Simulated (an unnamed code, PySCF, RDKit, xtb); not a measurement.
**Al2Cl2F4: which of the isomers drawn lies lowest?**

Which of a sample of isomers of Al2Cl2F4 is the most stable in the gas at 298.15 K, and what are its properties? The sample is small against all isomers, and the most stable one of this formula need not be in it. One structure proposed beforehand is put among the starts (marked given), to see whether the search confirms or beats it.

Plan: many cheap relaxations first (GFN2-xTB), then density-functional screening, relaxation at PBE0-D4/def2-SVP, vibrations (at GFN2-xTB) and a final energy. The numbers are computed, not measured.

4 further runs of the same task are left out: 4 set aside as unsound or not needed.

**1. Drawing up candidates**

Isomers were drawn by moving bonds and hydrogen atoms under normal valences; this is a sample, not all of them. O–O, O–halogen and N–halogen bonds and N–N–N chains are not drawn. That gives 11 candidates.

```
label                                    SMILES     spin
 c075    [F][Al-]1([F])[Cl+][Cl+][Al-]1([F])[F]  singlet
 c243     F[Cl+][Al-]([F])([F])[Al-]([F])=[Cl+]  singlet
 c437     F[Cl+][Al-](=[Cl+])[Al-]([F])([F])[F]  singlet
 c627       F[Cl+]/[Al-]([F])=[Al-](\[F])[Cl+]F  singlet
 c674  [F][Al-]([F])([F])[Al-]1([F])[Cl+][Cl+]1  singlet
 c688     F[Cl+][Al@-]1([F])[Cl+][Al-]1([F])[F]  singlet
 c824       F[Cl+]/[Al-]([F])=[Al-](/[F])[Cl+]F  singlet
 c847       F[Cl+][Cl+][Al-]([F])=[Al-]([F])[F]  singlet
 c852   [F][Al-](=[Cl+])[Cl+][Al-]([F])([F])[F]  singlet
 c958         F[Cl+][Al-]([Cl+]F)=[Al-]([F])[F]  singlet
 c992  [F][Al-]1([F])[Cl+][Al-]([F])([F])[Cl+]1  singlet
```

Candidates are built by distance geometry, with a force field where one applies, in up to four conformers (letters a to d).

**2. First filter: tight binding**

All 32 starts are relaxed the same way. One of them, c627b (drawn by moving bonds, embedded by distance geometry and UFF), in full:

start.xyz reads:

```xyz
8
c627b
Al    -0.935512    -2.726462    -0.387250
Al    -1.193694    -0.487607    -0.052941
Cl    -1.341236    -3.610538    -2.325709
Cl    -0.669659     0.357323     1.875456
F     -1.603883    -4.305585    -3.876919
F     -0.367578    -3.762703     0.988592
F     -1.753358     0.560667    -1.434738
F     -0.278400     1.074254     3.433754
```

Started as:

```
$ xtb start.xyz --gfn 2 --opt
```

Standard output, shortened:

```text
* xtb version 6.7.1
[...]
          :  # basis functions                  56          :
[...]
          :  # electrons                        48          :
[...]
          :  Hamiltonian                  GFN2-xTB          :
[...]
          :  net charge                          0          :
          :  unpaired electrons                  0          :
[...]
   *** convergence criteria satisfied after 19 iterations ***
[...]
   *** GEOMETRY OPTIMIZATION CONVERGED AFTER 15 ITERATIONS ***
[...]
   *** convergence criteria satisfied after 4 iterations ***
[...]
         ::                     SUMMARY                     ::
         :::::::::::::::::::::::::::::::::::::::::::::::::::::
         :: total energy             -30.342794200953 Eh    ::
         :: gradient norm              0.000573284000 Eh/a0 ::
         :: HOMO-LUMO gap              0.543869923548 eV    ::
         ::.................................................::
         :: SCC energy               -30.400415653719 Eh    ::
         :: -> isotropic ES            0.132585658646 Eh    ::
         :: -> anisotropic ES         -0.006751665572 Eh    ::
         :: -> anisotropic XC         -0.020785886577 Eh    ::
         :: -> dispersion             -0.005117232290 Eh    ::
         :: repulsion energy           0.057621452766 Eh    ::
         :: add. restraining           0.000000000000 Eh    ::
         :: total charge               0.000000000115 e     ::
         :::::::::::::::::::::::::::::::::::::::::::::::::::::
[...]
        24        1.9999           -0.4236984             -11.5294 (HOMO)
        25        0.0001           -0.4037115             -10.9855 (LUMO)
[...]
     #   Z          covCN         q      C6AA      α(0)
     1  13          2.357     0.425   101.742    21.276
     2  13          2.357     0.425   101.731    21.275
     3  17          1.264     0.167    94.346    14.860
     4  17          1.264     0.167    94.359    14.861
     5   9          0.495    -0.368    13.246     4.282
     6   9          0.672    -0.224    11.510     4.005
     7   9          0.672    -0.225    11.511     4.005
     8   9          0.495    -0.367    13.241     4.281
[...]
     #   Z sym  total        # sym  WBO       # sym  WBO       # sym  WBO
 ---------------------------------------------------------------------------
     1  13      3.460 --     3      1.422     6      1.266     2      0.552
                             5      0.136
     2  13      3.458 --     4      1.419     7      1.266     1      0.552
                             8      0.136
     3  17      1.776 --     1      1.422     5      0.261
     4  17      1.774 --     2      1.419     8      0.262
     5   9      0.397 --     3      0.261     1      0.136
     6   9      1.344 --     1      1.266
     7   9      1.343 --     2      1.266
     8   9      0.398 --     4      0.262     2      0.136
 ---------------------------------------------------------------------------
[...]
molecular dipole:
                 x           y           z       tot (Debye)
 q only:       -0.064      -0.008       0.017
   full:       -0.043      -0.008       0.010       0.114
molecular quadrupole (traceless):
[...]
          | TOTAL ENERGY              -30.342794200953 Eh   |
          | GRADIENT NORM               0.000573284000 Eh/α |
          | HOMO-LUMO GAP               0.543869923548 eV   |
           -------------------------------------------------
[...]
```

**3. Distinct minima at GFN2-xTB**

31 of the 32 relaxations converged; 17 ended on a minimum already found. 14 distinct structures remain:

```
label  start                            SMILES after     spin  energy (kcal/mol)           note
c992a  given  [F][Al]1([F])[Cl][Al]([F])([F])[Cl]1 ‡  singlet                0.0               
c674a  drawn  [F][Al]1([F])[F][Al]([Cl])([Cl])[F]1 ‡  singlet               11.7  bonds changed
c075b  drawn  [F][Al]1([Cl])[F][Al]([F])([Cl])[F]1 ‡  singlet               12.1  bonds changed
c852a  drawn    [F][Al]([Cl])[Cl][Al]([F])([F])[F] ‡  singlet               14.9               
c852b  drawn    [F][Al]([Cl])[Cl][Al]([F])([F])[F] ‡  singlet               15.0               
c847c  drawn    [F][Al]([F])[Cl][Al]([F])([F])[Cl] ‡  singlet               22.2  bonds changed
c688a  drawn   [F].[F][Al]1([F])[Cl][Al]1([F])[Cl] ‡  singlet              119.0     fell apart
c437c  drawn   [F].[F][Al]1([F])[F][Al]1([Cl])[Cl] ‡  singlet              125.0     fell apart
c437a  drawn   [F].[F][Al]([F])([F])[Al]([Cl])[Cl] ‡  singlet              127.0  loosely bound
c847b  drawn     [F][Al]([F])[Al]([F])[Cl].[F][Cl] ‡  singlet              152.0  loosely bound
c824b  drawn    [F].[F].[F][Al]([Cl])[Al]([F])[Cl] ‡  singlet              219.5     fell apart
c627b  drawn    [F].[F].[F][Al]([Cl])[Al]([F])[Cl] ‡  singlet              220.4     fell apart
c824a  drawn    [F].[F].[F][Al]([Cl])[Al]([F])[Cl] ‡  singlet              222.0     fell apart
c958c  drawn    [F].[F].[F][Al]([F])[Al]([Cl])[Cl] ‡  singlet              232.0     fell apart
```

‡ marks the bonded skeleton alone, with all bonds drawn single: no Lewis structure was assigned that passes a check against the bond lengths.

**4. Screening with a density functional**

A choice of the minima (the low ones first, few conformers of a pattern, up to a cap) and the lowest that fell apart get a single point at r2SCAN-D4/def2-SVP on the tight-binding geometry, and one at HF/STO-3G for comparison. The lowest singlets are also tried as triplets at the same geometry (label ending in t). The first, c992a:

input.yaml reads:

```yaml
crystal:
  periodic: [false, false, false]
  atoms:
    - {symbol: Al, position_ang: [0.807790, -1.052220, 0.611160]}
    - {symbol: Al, position_ang: [-0.806830, 1.051880, -0.610120]}
    - {symbol: Cl, position_ang: [1.201330, 0.338800, -1.002860]}
    - {symbol: Cl, position_ang: [-1.199030, -0.336110, 1.006660]}
    - {symbol: F, position_ang: [1.765250, -0.667010, 1.883650]}
    - {symbol: F, position_ang: [0.711690, -2.564880, -0.012760]}
    - {symbol: F, position_ang: [-0.716950, 2.566780, 0.007620]}
    - {symbol: F, position_ang: [-1.763250, 0.662750, -1.883350]}
basis:
  gaussian:
    orbitals: def2-SVP
hamiltonian:
  xc: {name: r2SCAN}
  dispersion: d4
scf:
  lower_state_search: off
output:
  orbitals: {seedname: orbitals}
```

Started as:

```
$ dft run input.yaml --threads 2 --pin off --max-ram 6090MiB --events-out events.jsonl --progress --plain --runs-dir runs
```

Standard output, shortened:

```text
Warning: RAYON_NUM_THREADS=2 ignored (pool sized by the plan → 2); use --threads N
Functional definition: r2SCAN
  name "r2SCAN"
[...]
1368 factors; their error is unknown
[...]
mean field -49091.69083847 eV, -1804.0863627704 hartree, gradient 1.5e-6 eV, S^2 0.000000; 0 other end points of the search recorded, 0 dependent functions left out
reference -49091.69085426 eV, -1804.0863633507 hartree; 48, 48 occupied and 80, 80 virtual orbitals, 1368 factors
Total energy: -49091.75991055 eV, -1804.0889011229 hartree
Checks for a lower state left out: stability, starts, cluster_reference, orbital_swaps, neighbouring_geometries, increment
```

Run time: 3.6 s. Hardware: 2 threads of Arm Neoverse V1, shared host; peak memory 0.15 GiB.

Relative energies in kcal/mol, each column from its lowest structure that stays in one piece:

```
 label                                  SMILES     spin  GFN2-xTB  HF/STO-3G  r2SCAN-D4/def2-SVP
 c075b  [F][Al]1([Cl])[F][Al]([F])([Cl])[F]1 ‡  singlet      12.1        0.0                 0.0
 c674a  [F][Al]1([F])[F][Al]([Cl])([Cl])[F]1 ‡  singlet      11.7       16.3                 4.4
 c992a  [F][Al]1([F])[Cl][Al]([F])([F])[Cl]1 ‡  singlet       0.0       52.2                20.7
 c852a    [F][Al]([Cl])[Cl][Al]([F])([F])[F] ‡  singlet      14.9       98.2                55.0
 c852b    [F][Al]([Cl])[Cl][Al]([F])([F])[F] ‡  singlet      15.0       98.6                56.2
 c847c    [F][Al]([F])[Cl][Al]([F])([F])[Cl] ‡  singlet      22.2       85.4                56.9
c674at  [F][Al]1([F])[F][Al]([Cl])([Cl])[F]1 ‡  triplet         –          –               165.5
c075bt  [F][Al]1([Cl])[F][Al]([F])([Cl])[F]1 ‡  triplet         –          –               184.0
 c688a   [F].[F][Al]1([F])[Cl][Al]1([F])[Cl] ‡  singlet     119.0      320.6               194.9
c992at  [F][Al]1([F])[Cl][Al]([F])([F])[Cl]1 ‡  triplet         –          –               220.9
```

‡ marks the bonded skeleton alone, with all bonds drawn single: no Lewis structure was assigned that passes a check against the bond lengths.

**5. Patterns that tight binding lost**

Their starts are relaxed at r2SCAN-D4/def2-SVP instead (label ending in r). The first, c243ar:

input.yaml reads:

```yaml
crystal:
  periodic: [false, false, false]
  atoms:
    - {symbol: Al, position_ang: [1.275716, 1.266092, 1.296348]}
    - {symbol: Al, position_ang: [-0.455556, -0.229563, 0.301146]}
    - {symbol: Cl, position_ang: [0.561710, 3.333348, 1.384351]}
    - {symbol: Cl, position_ang: [-2.256655, -0.400679, 1.200262]}
    - {symbol: F, position_ang: [-0.019927, 4.929735, 1.456229]}
    - {symbol: F, position_ang: [1.719604, 0.677823, 2.950073]}
    - {symbol: F, position_ang: [2.774394, 1.198385, 0.285255]}
    - {symbol: F, position_ang: [-0.132475, -1.147625, -1.192445]}
basis:
  gaussian: {orbitals: def2-SVP}
hamiltonian: {xc: {name: r2SCAN}, dispersion: d4}
scf: {lower_state_search: off}
relax: {f_tol: 0.01}
output: {orbitals: {seedname: orbitals}}
```

Started as:

```
$ dft run input.yaml --threads 2 --pin off --max-ram 6090MiB --events-out events.jsonl --progress --plain --runs-dir runs
```

Standard output, shortened:

```text
Warning: RAYON_NUM_THREADS=2 ignored (pool sized by the plan → 2); use --threads N
[...]
Functional definition: r2SCAN
  name "r2SCAN"
[...]
1368 factors; their error is unknown
[...]
mean field -49082.41975203 eV, -1803.7456566280 hartree, gradient 3.8e-6 eV, S^2 0.000000; 0 other end points of the search recorded, 0 dependent functions left out
[...]
reference -49082.41976569 eV, -1803.7456571300 hartree; 48, 48 occupied and 80, 80 virtual orbitals, 1368 factors
relax step   1: F+E_penalty+E_count = -49082.47638800 eV  Δ(F+E_penalty+E_count) = +0.000e0 eV  max|allowed force component| = 5.132e0 eV/Å  Δτ_max = 0.0000 Å  (22 SCF iters, accepted)
[...]
relax step   5: F+E_penalty+E_count = -49084.77874179 eV  Δ(F+E_penalty+E_count) = -2.757e-1 eV  max|allowed force component| = 1.119e0 eV/Å  Δτ_max = 0.1946 Å  (22 SCF iters, accepted)
[...]
Total energy: -49085.32345895 eV, -1803.8523658893 hartree
Atom 0 at     1.791606     1.026378     1.574194 Å, force     0.005857     0.004444     0.002127 eV/Å
Atom 1 at    -0.597766     0.419593     0.305191 Å, force    -0.000197     0.002601    -0.000417 eV/Å
Atom 2 at     0.177679     2.467154     0.893246 Å, force    -0.003262    -0.000438    -0.000479 eV/Å
Atom 3 at    -1.992681    -0.484050     1.548839 Å, force     0.000002    -0.000566     0.000112 eV/Å
Atom 4 at    -0.351974     4.351807     0.855941 Å, force     0.000921    -0.001454    -0.000332 eV/Å
Atom 5 at     1.814650     0.722088     3.195268 Å, force    -0.000369    -0.001881    -0.002445 eV/Å
Atom 6 at     3.144242     0.983889     0.630663 Å, force    -0.002986    -0.001984     0.001430 eV/Å
Atom 7 at    -0.518946     0.140656    -1.322122 Å, force     0.000036    -0.000721     0.000004 eV/Å
Dipole moment:     0.053005    -0.595747     0.063542 e Å
Checks for a lower state left out: stability, starts, cluster_reference, orbital_swaps, neighbouring_geometries, increment
```

Run time: 72 s. Hardware: 2 threads of Arm Neoverse V1, shared host; peak memory 0.15 GiB.

Energies at r2SCAN-D4/def2-SVP after that relaxation, from the lowest structure of the screen (which was not relaxed at this level):

```
 label                                 SMILES     spin  energy (kcal/mol)
c243ar  [F].[F][Al]1([F])[Cl][Al]1([F])[Cl] ‡  singlet              169.1
```

‡ marks the bonded skeleton alone, with all bonds drawn single: no Lewis structure was assigned that passes a check against the bond lengths.

**6. Refinement at PBE0-D4/def2-SVP**

3 candidates are relaxed at PBE0-D4/def2-SVP (chosen among the lowest in one piece). The first, c992a:

input.yaml reads:

```yaml
crystal:
  periodic: [false, false, false]
  atoms:
    - symbol: Al
      position_ang: [0.807790, -1.052220, 0.611160]
    - symbol: Al
      position_ang: [-0.806830, 1.051880, -0.610120]
    - symbol: Cl
      position_ang: [1.201330, 0.338800, -1.002860]
    - symbol: Cl
      position_ang: [-1.199030, -0.336110, 1.006660]
    - symbol: F
      position_ang: [1.765250, -0.667010, 1.883650]
    - symbol: F
      position_ang: [0.711690, -2.564880, -0.012760]
    - symbol: F
      position_ang: [-0.716950, 2.566780, 0.007620]
    - symbol: F
      position_ang: [-1.763250, 0.662750, -1.883350]
basis:
  gaussian:
    orbitals: def2-SVP
relax:
  f_tol: 0.006
scf:
  lower_state_search: off
total_charge: 0
hamiltonian:
  xc: {name: PBE0}
  dispersion: d4
```

Started as:

```
$ dft run input.yaml --threads 2 --pin off --max-ram 6090MiB --events-out events.jsonl --progress --plain --runs-dir runs
```

Standard output, shortened:

```text
Warning: RAYON_NUM_THREADS=2 ignored (pool sized by the plan → 2); use --threads N
[...]
Functional definition: PBE0
  name "PBE0"
[...]
1226 factors; integrals over basis functions are off by at most 3.1e-4 eV
[...]
mean field -49074.13617959 eV, -1803.4412409559 hartree, gradient 8.3e-7 eV, S^2 0.000000; 0 other end points of the search recorded, 0 dependent functions left out
[...]
reference -49074.13621732 eV, -1803.4412423423 hartree; 48, 48 occupied and 80, 80 virtual orbitals, 1226 factors
relax step   1: F+E_penalty+E_count = -49074.39308339 eV  Δ(F+E_penalty+E_count) = +0.000e0 eV  max|allowed force component| = 1.130e0 eV/Å  Δτ_max = 0.0000 Å  (14 SCF iters, accepted)
[...]
relax step   5: F+E_penalty+E_count = -49074.63349865 eV  Δ(F+E_penalty+E_count) = -1.586e-5 eV  max|allowed force component| = 3.484e-2 eV/Å  Δτ_max = 0.0054 Å  (13 SCF iters, accepted)
[...]
Total energy: -49074.63360487 eV, -1803.4595209977 hartree
Atom 0 at     0.868595    -1.132508     0.656555 Å, force    -0.000752     0.000925    -0.000182 eV/Å
Atom 1 at    -0.868573     1.132548    -0.656608 Å, force     0.000676    -0.001138     0.001193 eV/Å
Atom 2 at     1.222145     0.344453    -1.022712 Å, force     0.000074    -0.000151    -0.000105 eV/Å
Atom 3 at    -1.221707    -0.343634     1.023453 Å, force     0.000093    -0.000043    -0.000221 eV/Å
Atom 4 at     1.831074    -0.743028     1.937133 Å, force     0.000299    -0.000389     0.000078 eV/Å
Atom 5 at     0.774964    -2.655602     0.032582 Å, force     0.000373    -0.000361     0.000174 eV/Å
Atom 6 at    -0.775797     2.655990    -0.033369 Å, force    -0.000319     0.000637    -0.000373 eV/Å
Atom 7 at    -1.830701     0.741771    -1.937033 Å, force    -0.000444     0.000521    -0.000562 eV/Å
Dipole moment:     0.000135     0.000280     0.000043 e Å
Checks for a lower state left out: stability, starts, cluster_reference, orbital_swaps, neighbouring_geometries, increment
```

Wall time 20 s (2 threads of Arm Neoverse V1, shared host); peak memory 0.27 GiB.

Energy change by step (eV): 0.0000, -0.2105, -0.2391, -0.2404, -0.2404, -0.2405.

After the run. Bond lengths: Al1–Cl3 2.264 Å, Al2–Cl3 2.264 Å, Al1–Cl4 2.264 Å, Al2–Cl4 2.264 Å, Al1–F5 1.649 Å, Al1–F6 1.649 Å, Al2–F7 1.649 Å, Al2–F8 1.649 Å. Some angles: Al1–Cl3–Al2 87.9°, Cl3–Al1–Cl4 92.1°, Cl3–Al1–F5 109.3°, Cl3–Al1–F6 109.3°, Cl4–Al1–F5 109.3°, Cl4–Al1–F6 109.3°, F5–Al1–F6 123.1°, Cl3–Al2–Cl4 92.1°, Cl3–Al2–F7 109.3°, Cl3–Al2–F8 109.3°.

**7. Ranking at PBE0-D4/def2-SVP**

```
label     spin  r2SCAN-D4/def2-SVP (kcal/mol)  PBE0-D4/def2-SVP, relaxed (kcal/mol)  time
c075b  singlet                            0.0                                   0.0  23 s
c674a  singlet                            4.4                                   0.2  28 s
c992a  singlet                           20.7                                  18.7  20 s
```

c075b: Bond lengths: Al1–Cl3 2.067 Å, Al2–Cl4 2.067 Å, Al1–F5 1.648 Å, Al1–F6 1.820 Å, Al2–F6 1.820 Å, Al1–F7 1.820 Å, Al2–F7 1.820 Å, Al2–F8 1.648 Å. Some angles: Cl3–Al1–F5 124.4°, Cl3–Al1–F6 112.2°, Cl3–Al1–F7 112.2°, F5–Al1–F6 109.6°, F5–Al1–F7 109.6°, F6–Al1–F7 80.0°, Cl4–Al2–F6 112.2°, Cl4–Al2–F7 112.2°, Cl4–Al2–F8 124.4°, F6–Al2–F7 80.0°.

c674a: Bond lengths: Al2–Cl3 2.073 Å, Al2–Cl4 2.073 Å, Al1–F5 1.644 Å, Al1–F6 1.811 Å, Al2–F6 1.829 Å, Al1–F7 1.644 Å, Al1–F8 1.811 Å, Al2–F8 1.829 Å. Some angles: Cl3–Al2–Cl4 125.2°, Cl3–Al2–F6 110.7°, Cl3–Al2–F8 110.7°, Cl4–Al2–F6 110.7°, Cl4–Al2–F8 110.7°, F6–Al2–F8 79.6°, F5–Al1–F6 110.9°, F5–Al1–F7 124.3°, F5–Al1–F8 110.9°, F6–Al1–F7 110.9°.

c992a: Bond lengths: Al1–Cl3 2.264 Å, Al2–Cl3 2.264 Å, Al1–Cl4 2.264 Å, Al2–Cl4 2.264 Å, Al1–F5 1.649 Å, Al1–F6 1.649 Å, Al2–F7 1.649 Å, Al2–F8 1.649 Å. Some angles: Al1–Cl3–Al2 87.9°, Cl3–Al1–Cl4 92.1°, Cl3–Al1–F5 109.3°, Cl3–Al1–F6 109.3°, Cl4–Al1–F5 109.3°, Cl4–Al1–F6 109.3°, F5–Al1–F6 123.1°, Cl3–Al2–Cl4 92.1°, Cl3–Al2–F7 109.3°, Cl3–Al2–F8 109.3°.

**8. Are they minima? Harmonic frequencies**

The lowest few in one piece go on as finalists. In this search the thermal terms come from GFN2-xTB at its own nearest minimum. The first, c992a:

start.xyz reads:

```xyz
8
c992a
Al     0.868595    -1.132508     0.656555
Al    -0.868573     1.132548    -0.656608
Cl     1.222145     0.344453    -1.022712
Cl    -1.221707    -0.343634     1.023453
F      1.831074    -0.743028     1.937133
F      0.774964    -2.655602     0.032582
F     -0.775797     2.655990    -0.033369
F     -1.830701     0.741771    -1.937033
```

Started as:

```
$ xtb start.xyz --gfn 2 --ohess tight
```

Standard output, shortened:

```text
* xtb version 6.7.1
[...]
          :  # basis functions                  56          :
[...]
          :  # electrons                        48          :
[...]
          :  Hamiltonian                  GFN2-xTB          :
[...]
          :  net charge                          0          :
          :  unpaired electrons                  0          :
[...]
   *** convergence criteria satisfied after 14 iterations ***
[...]
   *** GEOMETRY OPTIMIZATION CONVERGED AFTER 9 ITERATIONS ***
[...]
   *** convergence criteria satisfied after 3 iterations ***
[...]
         ::                     SUMMARY                     ::
         :::::::::::::::::::::::::::::::::::::::::::::::::::::
         :: total energy             -30.694003461031 Eh    ::
         :: gradient norm              0.000063347589 Eh/a0 ::
         :: HOMO-LUMO gap              8.816374556241 eV    ::
         ::.................................................::
         :: SCC energy               -30.770071160717 Eh    ::
         :: -> isotropic ES            0.149207184805 Eh    ::
         :: -> anisotropic ES          0.004679407569 Eh    ::
         :: -> anisotropic XC         -0.001509975692 Eh    ::
         :: -> dispersion             -0.007204157644 Eh    ::
         :: repulsion energy           0.076067699686 Eh    ::
         :: add. restraining           0.000000000000 Eh    ::
         :: total charge              -0.000000000000 e     ::
         :::::::::::::::::::::::::::::::::::::::::::::::::::::
[...]
        24        2.0000           -0.4972164             -13.5299 (HOMO)
        25                         -0.1732205              -4.7136 (LUMO)
[...]
     #   Z          covCN         q      C6AA      α(0)
     1  13          3.491     0.495    90.621    19.398
     2  13          3.491     0.495    90.621    19.398
     3  17          1.542     0.033    98.241    15.164
     4  17          1.542     0.033    98.240    15.164
     5   9          0.672    -0.264    11.939     4.079
     6   9          0.672    -0.264    11.938     4.079
     7   9          0.672    -0.264    11.939     4.079
     8   9          0.672    -0.264    11.938     4.079
[...]
          | TOTAL ENERGY              -30.694003461034 Eh   |
          | TOTAL ENTHALPY            -30.668106838625 Eh   |
          | TOTAL FREE ENERGY         -30.717390932556 Eh   |
          | GRADIENT NORM               0.000063263216 Eh/α |
[...]
```

(Part 1 of 2 ends here.)
